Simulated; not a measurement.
# SnGeC: the cost of one run

Computed with an electronic-structure code (DFT PBE+D3(BJ), scalar-relativistic, plane waves, PAW, unless a step's input says otherwise).

20 further runs of the same task are left out: 20 set aside as unsound or not needed.

## 1. Starting point

Symmetry: P3m1, No. 156, trigonal system. Conventional cell: a = 4.338 Å, b = 4.338 Å, c = 17.777 Å, α = 90.00°, β = 90.00°, γ = 120.00°. Ge (site symmetry 3m) is surrounded by 1 C at 2.51 Å and 3 Sn at 2.62 Å. Sn (site symmetry 3m) has 3 Ge at 2.62 Å as nearest neighbours. Around C (site symmetry 3m) lie 1 Ge at 2.51 Å.

Coordinates:

```xyz
3
Lattice="4.3384 0.0000 0.0000 -2.1692 3.7572 0.0000 0.0000 0.0000 17.7771" Properties=species:S:1:pos:R:3 pbc="T T T"
Ge    0.0000    2.5048    4.7771
Sn    2.1692    1.2524    4.0000
C     0.0000    2.5048    7.2871
```

This is the geometry of the first run shown, built on a cell relaxed beforehand with the same method.

## 2. The scan

Atoms count from 1 in the order of the input.

C is moved along a line over the surface and along the normal, above a rigid substrate.

- position of C3 along the long diagonal of the hexagonal surface cell, from above Ge1: 9 values from 0.00 to 6.68 Å, periodic
- height of C3 above the plane of Ge1: 8 values from −0.30 to 3.71 Å

Nothing else is relaxed. Points are written as (first, second).

## 3. Point (0.00 Å, 2.51 Å)

A dipole layer in the vacuum cancels the field that periodic copies would set up if the slab's two faces differ.

input.yaml

```yaml
crystal:
  lattice:
    - [4.3384064002, 0.0, 0.0]
    - [-2.1692032001, 3.7571701546, 0.0]
    - [0.0, 0.0, 17.7770937328]
  atoms:
    - { symbol: Ge, position: [0.3333333333, 0.6666666667, 0.2687218622] }
    - { symbol: Sn, position: [0.6666666667, 0.3333333333, 0.2250086578] }
    - { symbol: C, position: [0.3333333333, 0.6666666667, 0.409914795], spin: 2.0 }
basis:
  ecutwfc: 420
kpoints:
  mp_grid: { grid: [6, 6, 1] }
hamiltonian:
  xc: pbe
  pseudopotentials: { kind: paw, paw: { folder: soft_1 } }
  dispersion: d3bj
scf:
  occupations: { method: gaussian, width: 0.05 }
output:
  forces: true
  eigenvalues: true
  populations: true
magnetization:
  spin_polarized: true
efield:
  axis: 3
  dipole_correction: true
  ramp_width: 0.04
```

Command:

```
$ dft run input.yaml --threads 1 --pin off --max-ram 3072MiB --backend cpu --events-out ev --progress --plain --runs-dir out
```

**Question.** How long does this run take on 1 thread of Arm Neoverse V1, shared host, and how much memory does it need?

About 19 s, with a peak of 0.45 GiB.
